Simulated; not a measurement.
**LiP2: one candidate structure**

Where does LiP2 go from the start given, NiO2 type (C2/m, No. 12)?

Program: an electronic-structure code. Level of theory: DFT PBE, scalar-relativistic, plane waves, PAW. These are calculated values, not measurements.

## 1. The system as given

It takes space group C2/m (No. 12, monoclinic). The conventional cell has a = 6.014 Å, b = 3.471 Å, c = 5.924 Å, α = 90.00°, β = 109.55°, γ = 90.00°. Li (site symmetry 2/m) is surrounded by 6 P at 2.37 to 2.41 Å. P (site symmetry m) is surrounded by 3 Li at 2.37 to 2.41 Å.

Cell or atoms stand a little off a more symmetric structure (R-3m at a tolerance of 0.3 Å), so results at this geometry aren't those of that ideal crystal.

Coordinates:

```
Li P
1.0
     3.00688   -1.73558    0.00000
     3.00688    1.73558    0.00000
    -1.98261    0.00000    5.58193
Li P
1 2
Direct
  0.00000 0.00000 0.00000
  0.73800 0.73800 0.23100
  0.26200 0.26200 0.76900
```

## 2. Probe: one point at the start

The input, input.yaml:

```yaml
crystal:
  lattice:
    - [3.0068805989, -1.7355832739, 0.0]
    - [3.0068805989, 1.7355832739, 0.0]
    - [-1.9826144826, 0.0, 5.5819283928]
  atoms:
    - { symbol: Li, position: [0.0, 0.0, 0.0] }
    - { symbol: P, position: [0.738, 0.738, 0.231] }
    - { symbol: P, position: [0.262, 0.262, 0.769] }
basis:
  ecutwfc: 420
kpoints:
  mp_grid: { grid: [6, 6, 4] }
hamiltonian:
  xc: pbe
scf:
  occupations: { method: gaussian, width: 0.1 }
  lower_state_search: "off"
output:
  forces: true
  stress: true
  eigenvalues: true
```

Run with:

```bash
> dft run input.yaml --threads 1 --pin off --max-ram 2560MiB --backend cpu --events-out ev --progress --plain --runs-dir out
```

What it wrote (excerpt; [...] marks lines left out):

```text
Warning: RAYON_NUM_THREADS=1 ignored (pool sized by the plan → 1); use --threads N
[...]
Pseudopotentials: kind: paw
Pseudopotential: Li, paw, valence charge 3, recommended cutoff 420 eV (normal), Li.paw
Pseudopotential: P, paw, valence charge 5, recommended cutoff 420 eV (normal), P.paw
Functional definition: PBE
[...]
Crystal: 3 atoms, lattice volume = 58.261 Å³
Basis set: ecut = 420 eV, 1123 PW (Γ), exchange–correlation on 48×48×80 points (8 copies of the dense FFT grid, shifted against one another)
Bands: 11, of which v1, the nominal top of the filled ones, is band 7 counted from 1 (6 counted from 0)
Symmetry: 4 space group operations
Space group: C2/m (ITA 12), of the structure as read, at distance tolerance 3.9e-5 Å
k-points: 47 of 144
[...]
SCF iter   1: F=—  HF=-1713.390276 eV  |F-HF|=—  |Δ(HF+E_count)|=         —  Δρ=2.89e-3  dr2=2.04e-2  ethr=1.77e-3  ⟨swp⟩=6.2  Hψ=3696  notcnv=0
[...]
SCF iter   6: F=-1713.383651 eV  HF=-1713.383651 eV  |F-HF|=5.10e-8  |Δ(HF+E_count)|=   1.04e-8  Δρ=6.94e-6  dr2=7.43e-8  ethr=7.69e-10  ⟨swp⟩=9.2  Hψ=3175  notcnv=0
[...]
SCF converged after 6 iterations
Free energy (F): -1713.383651 eV
[...]
E sigma→0 (E₀):  -1713.381007 eV
Entropy (-TS):   -0.005288 eV (-1.763 meV/atom)
Fermi energy:    4.015759 eV
[...]
--- Forces (eV/Å), atoms counted from 1 ---
  atom   1  Li     0.00000000     0.00000000     0.00000000
  atom   2  P      0.02578953    -0.00000000    -0.42350489
  atom   3  P     -0.02578953     0.00000000     0.42350489
[...]
--- Stress (GPa, compression-positive) ---
       -2.399489      -0.000000       0.509333
       -0.000000      -1.038632       0.000000
        0.509333       0.000000      -9.141559
  P = ⅓ Tr σ = -4.1932 GPa (-41.932 kbar)
--- Band table (eV; the first three rows and the last of 47) ---
  k-point 0: bands = ["-40.4866", "-7.2568", "-5.1175", "0.3344", "5.3641", "5.3937", "5.9679", "6.0786", "6.4172", "10.3057", "11.5510"]
[...]
```

Run time: 1.8 s. Hardware: 1 thread of Arm Neoverse V1, shared host; peak memory 0.31 GiB.

Read-out: pressure -4.2 GPa, largest force 0.42 eV/Å, gap on this mesh none (metal). Stress or forces are large, so a loose relaxation on a coarse mesh comes first.

## 3. A loose first relaxation

input.yaml, as its differences from that of step 2:

```diff
@@ -22 +22,6 @@
   eigenvalues: true
+relax:
+  adjacent_minimum: "off"
+  f_tol: 0.04
+  max_steps: 70
+  cell: { stress_tol: 0.4 }
```

Run with:

```bash
> dft run input.yaml --threads 1 --pin off --max-ram 2560MiB --backend cpu --events-out ev --progress --plain --runs-dir out
```

What it wrote:

```text
Warning: RAYON_NUM_THREADS=1 ignored (pool sized by the plan → 1); use --threads N
Engine: dft, aarch64-unknown-linux-gnu
[... 4 set-up lines as earlier in the session ...]
  parameter kappa = 0.804
  parameter beta = 0.06672455060314922
  exchange = pbe_x(kappa = kappa, mu = beta*pi^2/3)
  correlation = pbe_c(beta = beta)
Crystal: 3 atoms, lattice volume = 58.261 Å³
Basis set: ecut = 420 eV, 1123 PW (Γ), exchange–correlation on 48×48×80 points (8 copies of the dense FFT grid, shifted against one another)
Bands: 11, of which v1, the nominal top of the filled ones, is band 7 counted from 1 (6 counted from 0)
[... 2 set-up lines as earlier in the session ...]
k-points: 47 of 144
Non-local potential: Li, projectors of the file, l = 0: 3, l = 1: 2, l = 2: 1
Non-local potential: P, projectors of the file, l = 0: 2, l = 1: 2, l = 2: 2
PAW form: soft (Blöchl's): semilocal exchange-correlation on the pseudo side does not see the compensation charge
PAW one-centre angular grid: Li, 110 points (default); XC on 64 Gauss nodes
PAW one-centre angular grid: P, 110 points (default); XC on 64 Gauss nodes
Initial density: superposition of atomic densities (neutral atoms: chi_scale 0, normalization atom), corrected by the library's trained network
Initial wavefunctions: pseudopotential atomic-orbital guess
Functional: x = pbe(κ = 0.804, μ = 0.2195149727645171), c = pbe(β = 0.06672455060314922)
SCF iter   1: F=—  HF=-1713.390276 eV  |F-HF|=—  |Δ(HF+E_count)|=         —  Δρ=2.89e-3  dr2=2.04e-2  ethr=1.77e-3  ⟨swp⟩=6.2  Hψ=3687  notcnv=0
preconditioner: auto → none  [insulator: Δε(μ)=0.117 eV  Ē_g=8.287 eV  σ=0.100 eV  W_gap=0.56  n_scr=8 (ndim 8)  ℏωp=16.1 eV  f_vac=0.000  D(μ)=1.00/eV (n_scr^D=2)  ε∞_Penn≈4.8]
SCF iter   2: F=—  HF=-1713.384598 eV  |F-HF|=—  |Δ(HF+E_count)|=   5.68e-3  Δρ=1.84e-3  dr2=4.28e-3  ethr=1.57e-4  ⟨swp⟩=2.1  Hψ=1043  notcnv=0  defer=5
SCF iter   3: F=—  HF=-1713.383624 eV  |F-HF|=—  |Δ(HF+E_count)|=   9.74e-4  Δρ=7.03e-4  dr2=3.27e-4  ethr=3.29e-5  ⟨swp⟩=2.1  Hψ=648  notcnv=0  defer=5
SCF iter   4: F=—  HF=-1713.383656 eV  |F-HF|=—  |Δ(HF+E_count)|=   3.16e-5  Δρ=1.51e-4  dr2=1.37e-5  ethr=2.52e-6  ⟨swp⟩=2.2  Hψ=690  notcnv=0  defer=5
SCF iter   5: F=—  HF=-1713.383651 eV  |F-HF|=—  |Δ(HF+E_count)|=   4.79e-6  Δρ=2.32e-5  dr2=7.78e-7  ethr=1.06e-7  ⟨swp⟩=2.5  Hψ=788  notcnv=0  defer=5
SCF iter   6: F=-1713.383651 eV  HF=-1713.383651 eV  |F-HF|=5.09e-8  |Δ(HF+E_count)|=   9.91e-9  Δρ=6.94e-6  dr2=7.43e-8  ethr=7.69e-10  ⟨swp⟩=9.2  Hψ=3192  notcnv=0
SCF 1 converged in 6 iterations: F = -1713.383651 eV  dr2 = 7.43e-8
relax step   1: F+E_penalty+E_count = -1713.38365097 eV  Δ(F+E_penalty+E_count) = +0.000e0 eV  max|allowed force component| = 4.235e-1 eV/Å  Δτ_max = 0.0000 Å  P = -4.193 GPa  Ω = 58.261 Å³  (6 SCF iters, dr2 threshold 1.00e-7 eV, accepted)
Crystal: 3 atoms, lattice volume = 55.716 Å³
Basis set: ecut = 420 eV, 1083 PW (Γ), exchange–correlation on 48×48×80 points (8 copies of the dense FFT grid, shifted against one another)
Initial density: handed on by an earlier stage of this run
Initial wavefunctions: those handed on with the density
iter 1 solved again at ethr=1.03e-4 eV; its pass at ethr=3.10e-3 eV (dr2=1.34e-2 eV) is discarded
SCF iter   1: F=—  HF=-1713.585605 eV  |F-HF|=—  |Δ(HF+E_count)|=         —  Δρ=3.13e-3  dr2=1.31e-2  ethr=1.03e-4  ⟨swp⟩=2.0  Hψ=4603  notcnv=0
preconditioner: auto → none  [metal: Δε(μ)=0.098 eV  Ē_g=8.459 eV  σ=0.100 eV  W_gap=0.47  n_scr=8 (ndim 8)  ℏωp=16.5 eV  f_vac=0.000  D(μ)=0.94/eV (n_scr^D=2)]
SCF iter   2: F=—  HF=-1713.582883 eV  |F-HF|=—  |Δ(HF+E_count)|=   2.72e-3  Δρ=1.68e-3  dr2=2.46e-3  ethr=1.00e-4  ⟨swp⟩=2.0  Hψ=686  notcnv=0
SCF iter   3: F=—  HF=-1713.582366 eV  |F-HF|=—  |Δ(HF+E_count)|=   5.17e-4  Δρ=7.70e-4  dr2=2.55e-4  ethr=1.89e-5  ⟨swp⟩=2.0  Hψ=661  notcnv=0
SCF iter   4: F=—  HF=-1713.582380 eV  |F-HF|=—  |Δ(HF+E_count)|=   1.41e-5  Δρ=1.57e-4  dr2=8.44e-6  ethr=1.96e-6  ⟨swp⟩=2.7  Hψ=828  notcnv=0
iter 5 did not close the SCF: its close was put off for the readings that it lacked (scf_convergence_deferred on its scf_iter line)
SCF iter   5: F=-1713.582385 eV  HF=-1713.582384 eV  |F-HF|=5.66e-8  |Δ(HF+E_count)|=   4.43e-6  Δρ=2.11e-5  dr2=1.74e-7  ethr=6.49e-8  ⟨swp⟩=2.5  Hψ=804  notcnv=0
SCF iter   6: F=-1713.582385 eV  HF=-1713.582385 eV  |F-HF|=2.11e-10  |Δ(HF+E_count)|=   7.86e-8  Δρ=2.35e-6  dr2=2.62e-9  ethr=1.33e-9  ⟨swp⟩=4.9  Hψ=2986  notcnv=0
SCF 2 converged in 6 iterations: F = -1713.582385 eV  dr2 = 2.62e-9
relax step   2: F+E_penalty+E_count = -1713.58238452 eV  Δ(F+E_penalty+E_count) = -1.987e-1 eV  max|allowed force component| = 4.152e-1 eV/Å  Δτ_max = 0.0267 Å  P = -2.858 GPa  Ω = 55.716 Å³  energy of the carried Pulay correction = +1.918e-4 eV  (6 SCF iters, dr2 threshold 3.00e-7 eV, accepted)
Crystal: 3 atoms, lattice volume = 54.194 Å³
Basis set: ecut = 420 eV, 1037 PW (Γ), exchange–correlation on 48×48×80 points (8 copies of the dense FFT grid, shifted against one another)
iter 1 solved again at ethr=9.44e-5 eV; its pass at ethr=3.10e-3 eV (dr2=1.23e-2 eV) is discarded
SCF iter   1: F=—  HF=-1713.843614 eV  |F-HF|=—  |Δ(HF+E_count)|=         —  Δρ=3.85e-3  dr2=1.19e-2  ethr=9.44e-5  ⟨swp⟩=2.3  Hψ=4774  notcnv=0
preconditioner: auto → none  [metal: Δε(μ)=0.048 eV  Ē_g=8.603 eV  σ=0.100 eV  W_gap=0.27  n_scr=8 (ndim 8)  ℏωp=16.7 eV  f_vac=0.000  D(μ)=1.89/eV (n_scr^D=16)]
SCF iter   2: F=—  HF=-1713.842266 eV  |F-HF|=—  |Δ(HF+E_count)|=   1.35e-3  Δρ=1.92e-3  dr2=2.31e-3  ethr=9.17e-5  ⟨swp⟩=2.0  Hψ=677  notcnv=0
SCF iter   3: F=—  HF=-1713.842047 eV  |F-HF|=—  |Δ(HF+E_count)|=   2.19e-4  Δρ=9.57e-4  dr2=4.18e-4  ethr=1.78e-5  ⟨swp⟩=2.0  Hψ=659  notcnv=0
SCF iter   4: F=—  HF=-1713.842109 eV  |F-HF|=—  |Δ(HF+E_count)|=   6.15e-5  Δρ=4.27e-4  dr2=8.18e-5  ethr=3.21e-6  ⟨swp⟩=1.3  Hψ=558  notcnv=0
SCF iter   5: F=—  HF=-1713.842118 eV  |F-HF|=—  |Δ(HF+E_count)|=   9.41e-6  Δρ=9.76e-5  dr2=4.04e-6  ethr=6.29e-7  ⟨swp⟩=2.2  Hψ=671  notcnv=0
SCF iter   6: F=-1713.842119 eV  HF=-1713.842119 eV  |F-HF|=1.93e-8  |Δ(HF+E_count)|=   1.12e-6  Δρ=1.15e-5  dr2=5.28e-8  ethr=2.31e-9  ⟨swp⟩=6.0  Hψ=3313  notcnv=0
SCF 3 converged in 6 iterations: F = -1713.842119 eV  dr2 = 5.28e-8
relax step   3: F+E_penalty+E_count = -1713.84211926 eV  Δ(F+E_penalty+E_count) = -2.597e-1 eV  max|allowed force component| = 7.087e-1 eV/Å  Δτ_max = 0.0295 Å  P = -2.079 GPa  Ω = 54.194 Å³  energy of the carried Pulay correction = +3.105e-4 eV  (6 SCF iters, dr2 threshold 3.00e-7 eV, accepted)
[... from here on, the SCF cycles and remarks between the steps are left out ...]
relax step   4: F+E_penalty+E_count = -1714.24432595 eV  Δ(F+E_penalty+E_count) = -4.022e-1 eV  max|allowed force component| = 8.582e-1 eV/Å  Δτ_max = 0.0576 Å  P = -1.349 GPa  Ω = 53.282 Å³  energy of the carried Pulay correction = +3.833e-4 eV  (6 SCF iters, dr2 threshold 3.00e-7 eV, accepted)
relax step   5: F+E_penalty+E_count = -1714.64110251 eV  Δ(F+E_penalty+E_count) = -3.968e-1 eV  max|allowed force component| = 4.850e-1 eV/Å  Δτ_max = 0.0707 Å  P = -0.199 GPa  Ω = 52.436 Å³  energy of the carried Pulay correction = +4.518e-4 eV  (6 SCF iters, dr2 threshold 3.00e-7 eV, accepted)
relax step   6: F+E_penalty+E_count = -1714.90071885 eV  Δ(F+E_penalty+E_count) = -2.596e-1 eV  max|allowed force component| = 2.956e-1 eV/Å  Δτ_max = 0.0389 Å  P = +0.693 GPa  Ω = 51.062 Å³  energy of the carried Pulay correction = +5.656e-4 eV  (6 SCF iters, dr2 threshold 3.00e-7 eV, accepted)
relax step   7: F+E_penalty+E_count = -1715.16342726 eV  Δ(F+E_penalty+E_count) = -2.627e-1 eV  max|allowed force component| = 4.287e-1 eV/Å  Δτ_max = 0.0480 Å  P = +0.944 GPa  Ω = 49.453 Å³  energy of the carried Pulay correction = +7.023e-4 eV  (6 SCF iters, dr2 threshold 3.00e-7 eV, accepted)
relax step   8: F+E_penalty+E_count = -1715.49474535 eV  Δ(F+E_penalty+E_count) = -3.313e-1 eV  max|allowed force component| = 3.207e-1 eV/Å  Δτ_max = 0.0583 Å  P = +1.130 GPa  Ω = 47.815 Å³  energy of the carried Pulay correction = +8.458e-4 eV  (6 SCF iters, dr2 threshold 3.00e-7 eV, accepted)
relax step   9: F+E_penalty+E_count = -1715.74122770 eV  Δ(F+E_penalty+E_count) = -2.465e-1 eV  max|allowed force component| = 2.227e-1 eV/Å  Δτ_max = 0.0539 Å  P = +3.121 GPa  Ω = 46.051 Å³  energy of the carried Pulay correction = +1.005e-3 eV  (6 SCF iters, dr2 threshold 3.00e-7 eV, accepted)
relax step  10: F+E_penalty+E_count = -1715.89213257 eV  Δ(F+E_penalty+E_count) = -1.509e-1 eV  max|allowed force component| = 1.068e-1 eV/Å  Δτ_max = 0.0305 Å  P = +3.281 GPa  Ω = 46.099 Å³  energy of the carried Pulay correction = +1.001e-3 eV  (6 SCF iters, dr2 threshold 3.00e-7 eV, accepted)
relax step  11: F+E_penalty+E_count = -1715.94328737 eV  Δ(F+E_penalty+E_count) = -5.115e-2 eV  max|allowed force component| = 1.509e-1 eV/Å  Δτ_max = 0.0479 Å  P = +1.370 GPa  Ω = 46.457 Å³  energy of the carried Pulay correction = +9.683e-4 eV  (6 SCF iters, dr2 threshold 3.00e-7 eV, accepted)
relax step  12: F+E_penalty+E_count = -1716.01663029 eV  Δ(F+E_penalty+E_count) = -7.334e-2 eV  max|allowed force component| = 1.902e-1 eV/Å  Δτ_max = 0.0741 Å  P = +1.437 GPa  Ω = 48.204 Å³  energy of the carried Pulay correction = +8.113e-4 eV  (6 SCF iters, dr2 threshold 3.00e-7 eV, accepted)
relax step  13: F+E_penalty+E_count = -1715.98506880 eV  Δ(F+E_penalty+E_count) = +3.156e-2 eV  max|allowed force component| = 1.383e0 eV/Å  Δτ_max = 0.1110 Å  P = +4.706 GPa  Ω = 50.107 Å³  energy of the carried Pulay correction = +6.462e-4 eV  (6 SCF iters, dr2 threshold 3.00e-7 eV, rejected (line search))
relax step  14: F+E_penalty+E_count = -1716.04474924 eV  Δ(F+E_penalty+E_count) = -2.812e-2 eV  max|allowed force component| = 2.660e-1 eV/Å  Δτ_max = 0.0365 Å  P = +0.182 GPa  Ω = 49.747 Å³  energy of the carried Pulay correction = +6.770e-4 eV  (8 SCF iters, accepted)
relax step  15: F+E_penalty+E_count = -1716.06845463 eV  Δ(F+E_penalty+E_count) = -2.371e-2 eV  max|allowed force component| = 7.980e-2 eV/Å  Δτ_max = 0.0545 Å  P = -0.032 GPa  Ω = 50.983 Å³  energy of the carried Pulay correction = +5.722e-4 eV  (7 SCF iters, dr2 threshold 3.00e-7 eV, accepted)
relax step  16: F+E_penalty+E_count = -1716.07062151 eV  Δ(F+E_penalty+E_count) = -2.167e-3 eV  max|allowed force component| = 5.440e-2 eV/Å  Δτ_max = 0.0453 Å  P = -0.154 GPa  Ω = 51.380 Å³  energy of the carried Pulay correction = +5.390e-4 eV  (6 SCF iters, dr2 threshold 3.00e-7 eV, accepted)
relax step  17: F+E_penalty+E_count = -1716.07168049 eV  Δ(F+E_penalty+E_count) = -1.059e-3 eV  max|allowed force component| = 2.495e-2 eV/Å  Δτ_max = 0.0163 Å  P = +0.124 GPa  Ω = 51.088 Å³  energy of the carried Pulay correction = +5.633e-4 eV  (5 SCF iters, dr2 threshold 3.00e-7 eV, accepted)
relax step  18: F+E_penalty+E_count = -1716.17314137 eV  Δ(F+E_penalty+E_count) = -1.015e-1 eV  max|allowed force component| = 2.685e-2 eV/Å  Δτ_max = 0.0000 Å  P = +1.714 GPa  Ω = 51.088 Å³  stress off target by 3.93e0 GPa  SCF on the basis re-selected at this cell (its energy is not comparable with the rows above)  (5 SCF iters)
relax step  19: F+E_penalty+E_count = -1716.19885573 eV  Δ(F+E_penalty+E_count) = -2.571e-2 eV  max|allowed force component| = 1.947e-2 eV/Å  Δτ_max = 0.0044 Å  P = +0.439 GPa  Ω = 52.941 Å³  energy of the carried Pulay correction = -1.696e-4 eV  (6 SCF iters, dr2 threshold 3.00e-7 eV, accepted)
relax step  20: F+E_penalty+E_count = -1716.19981041 eV  Δ(F+E_penalty+E_count) = -9.547e-4 eV  max|allowed force component| = 6.181e-2 eV/Å  Δτ_max = 0.0205 Å  P = -0.134 GPa  Ω = 53.763 Å³  energy of the carried Pulay correction = -2.489e-4 eV  (5 SCF iters, dr2 threshold 3.00e-7 eV, accepted)
relax step  21: F+E_penalty+E_count = -1716.20041447 eV  Δ(F+E_penalty+E_count) = -6.041e-4 eV  max|allowed force component| = 2.685e-2 eV/Å  Δτ_max = 0.0147 Å  P = +0.023 GPa  Ω = 53.900 Å³  energy of the carried Pulay correction = -2.595e-4 eV  (4 SCF iters, dr2 threshold 3.00e-7 eV, accepted)
iter 1 solved again at ethr=7.29e-7 eV; its pass at ethr=3.10e-3 eV (dr2=9.48e-5 eV) is discarded
SCF iter   1: F=—  HF=-1716.200868 eV  |F-HF|=—  |Δ(HF+E_count)|=         —  Δρ=1.11e-4  dr2=2.82e-7  ethr=7.29e-7  ⟨swp⟩=4.0  Hψ=5548  notcnv=0
preconditioner: auto → Kerker (q_TF=auto, 2.153 Å⁻¹)  [metal: Δε(μ)=0.114 eV  Ē_g=9.457 eV  σ=0.100 eV  W_gap=0.45  n_scr=12 (ndim 8)  ℏωp=16.8 eV  f_vac=0.000  D(μ)=0.91/eV (n_scr^D=4)]
SCF iter   2: F=—  HF=-1716.200922 eV  |F-HF|=—  |Δ(HF+E_count)|=   5.42e-5  Δρ=5.69e-5  dr2=8.85e-8  ethr=2.17e-9  ⟨swp⟩=2.6  Hψ=889  notcnv=0
SCF iter   3: F=—  HF=-1716.200939 eV  |F-HF|=—  |Δ(HF+E_count)|=   1.67e-5  Δρ=2.25e-6  dr2=3.28e-9  ethr=6.81e-10  ⟨swp⟩=2.0  Hψ=854  notcnv=0
SCF iter   4: F=-1716.200939 eV  HF=-1716.200939 eV  |F-HF|=2.26e-10  |Δ(HF+E_count)|=   5.81e-9  Δρ=8.18e-7  dr2=6.55e-10  ethr=1.48e-11  ⟨swp⟩=7.6  Hψ=2671  notcnv=0
SCF 22 converged in 4 iterations: F = -1716.200939 eV  dr2 = 6.55e-10
relax step  22: F+E_penalty+E_count = -1716.20093914 eV  Δ(F+E_penalty+E_count) = -5.247e-4 eV  max|allowed force component| = 2.697e-2 eV/Å  Δτ_max = 0.0000 Å  P = +0.046 GPa  Ω = 53.900 Å³  stress off target by 1.77e-1 GPa  SCF on the basis re-selected at this cell (its energy is not comparable with the rows above)  (4 SCF iters)
basis re-selected at this cell: Δ(F+E_penalty+E_count) = -5.247e-4 eV, ΔP = +0.023 GPa vs the last step (what re-selecting the basis moved, of the pressure what is left beyond the Pulay correction that the steps carried, after the strain that the cell walked since its last selection, with what the two solves' SCF thresholds leave and, on support functions, any second-order correction that the steps lacked; it is no measure of the basis error at this ecutwfc). This SCF's stress stands 1.77e-1 GPa from its target on what of the cell is left free (relax.cell.stress_tol is 4.00e-1 GPa) and its largest allowed force component is 2.70e-2 eV/Å (relax.f_tol is 4.00e-2 eV/Å): within both
SCF converged after 4 iterations
Free energy (F): -1716.200939 eV
Harris-Foulkes:  -1716.200939 eV  (|F-HF|=2.26e-10)
Internal energy: -1716.196368 eV  (E = F + TS)
E sigma→0 (E₀):  -1716.198654 eV
Entropy (-TS):   -0.004571 eV (-1.524 meV/atom)
Fermi energy:    5.430984 eV
--- Per-component energies (eV) ---
  E_band       = -82.961232
  E_kinetic    = 159.623706
  E_local      = -245.080238  (includes V_loc(G=0)·N_el)
  E_nonlocal   = 35.017612
  E_hartree    = 64.307560
  E_xc         = -132.139850
  E_vxc        = -133.258295  (∫ρ·V_xc dr)
  E_paw        = -1159.771915  (= ΣΔE_a)
  E_vpaw       = -27.879301  (= ΣTr[D̂ρ^β])
  E_aug_tail   = 0.000019  (compensation charges beyond the density's cutoff)
  E_ewald      = -438.153263
  E_smearing   = -0.004571  (= −TS)
  E_closure    = -0.000000  (closes the sum)
  Σ components = -1716.200939   (vs F -1716.200939, Δ=0.00e0)
--- Forces (eV/Å), atoms counted from 1 ---
  atom   1  Li     0.00000000     0.00000000     0.00000000
  atom   2  P      0.02697010    -0.00000000     0.02159097
  atom   3  P     -0.02697010     0.00000000    -0.02159097
  max |Σ_I F_I| component: 0.00e0 eV/Å
--- Stress (GPa, compression-positive) ---
        0.128227       0.000000       0.103123
        0.000000       0.049465       0.000000
        0.103123       0.000000      -0.039189
  P = ⅓ Tr σ = 0.0462 GPa (0.462 kbar)
--- Band table (eV; the first three rows and the last of 47) ---
  k-point 0: bands = ["-40.6673", "-7.9333", "-0.7612", "1.2454", "3.7812", "3.8037", "4.9138", "5.8206", "9.6487", "10.9477", "11.2550"]
  k-point 1: bands = ["-40.6669", "-7.4761", "-1.8219", "1.8716", "2.5796", "3.4158", "5.0142", "5.2162", "8.4761", "10.5767", "11.0059"]
  k-point 2: bands = ["-40.6665", "-6.8389", "-2.9301", "2.2062", "2.2508", "2.4492", "5.0001", "5.0454", "7.4686", "12.2462", "13.0929"]
  k-point 46: bands = ["-40.6665", "-6.8057", "-3.0240", "2.1202", "2.3135", "2.5351", "4.9404", "5.1472", "7.5151", "12.2226", "13.0571"]
--- Relaxed structure (20 steps of the walk, 19 accepted, 2 SCFs on fresh bases) ---
  F+E_penalty+E_count = -1716.20093914 eV   max|allowed force component| = 2.697e-2 eV/Å   (the final SCF, on the basis selected at the relaxed cell)
  cell:  # Å, volume = 53.9004 Å³
    - [3.4279021840470274, -2.4766495059128997, 0.054299714303263344]
    - [3.4279021840470274, 2.4766495059128997, 0.054299714303263344]
    - [-2.159417770167812, 5.690209630416991e-32, 3.140246038996415]
  atoms:
    - { symbol: Li, position: [-1.4855238454597246e-19, -1.4855238454596775e-19, 7.251415327780934e-19] }
    - { symbol: P, position: [0.6771750837353417, 0.6771750837353417, 0.17384629579510621] }
    - { symbol: P, position: [0.32282491626465837, 0.32282491626465837, 0.826153704204894] }
```

Run time: 49 s. Hardware: 1 thread of Arm Neoverse V1, shared host; peak memory 0.33 GiB.

Step by step:

| step | E - E(step 1) (eV/cell) | largest force component (eV/Å) | pressure (GPa) | volume (Å³) |
| --- | --- | --- | --- | --- |
| 1 | 0.0000 | 0.4235 | -4.19 | 58.26 |
| 2 | -0.1987 | 0.4152 | -2.86 | 55.72 |
| 3 | -0.4585 | 0.7087 | -2.08 | 54.19 |
| 4 | -0.8607 | 0.8582 | -1.35 | 53.28 |
| 5 | -1.2575 | 0.4850 | -0.20 | 52.44 |
| 6 | -1.5171 | 0.2956 | 0.69 | 51.06 |
| 7 | -1.7798 | 0.4287 | 0.94 | 49.45 |
| 8 | -2.1111 | 0.3207 | 1.13 | 47.82 |
| 9 | -2.3576 | 0.2227 | 3.12 | 46.05 |
| 10 | -2.5085 | 0.1068 | 3.28 | 46.10 |
| 11 | -2.5596 | 0.1509 | 1.37 | 46.46 |
| 12 | -2.6330 | 0.1902 | 1.44 | 48.20 |
| 13 | -2.6014 | 1.3833 | 4.71 | 50.11 |
| 14 | -2.6611 | 0.2660 | 0.18 | 49.75 |
| 15 | -2.6848 | 0.0798 | -0.03 | 50.98 |
| 16 | -2.6870 | 0.0544 | -0.15 | 51.38 |
| 17 | -2.6880 | 0.0250 | 0.12 | 51.09 |
| 18 | -2.7895 | 0.0269 | 1.71 | 51.09 |
| 19 | -2.8152 | 0.0195 | 0.44 | 52.94 |
| 20 | -2.8162 | 0.0618 | -0.13 | 53.76 |
| 21 | -2.8168 | 0.0269 | 0.02 | 53.90 |
| 22 | -2.8173 | 0.0270 | 0.05 | 53.90 |

Step 1 is the start. Steps 18, 22 each repeat the geometry before them on a plane-wave basis chosen anew, so the energy can jump there without any move. Step 13 was tried and not accepted.

Lengths and angles in the start's conventional setting:

|  | before | after | change |
| --- | --- | --- | --- |
| a (Å) | 6.014 | 6.857 | +14.0 % |
| b (Å) | 3.471 | 4.953 | +42.7 % |
| c (Å) | 5.924 | 3.811 | -35.7 % |
| β (°) | 109.55 | 123.61 | +12.8 % |
| volume (Å³/atom) | 19.42 | 17.97 | -7.5 % |
| shortest distance (Å) | 2.371 | 2.024 | -14.7 % |
| space group (0.01 Å) | C2/m | C2/m | same |

The run keeps the 4 symmetry operations of the start, so it could not have lowered the symmetry.

[end of part 1 of 2]
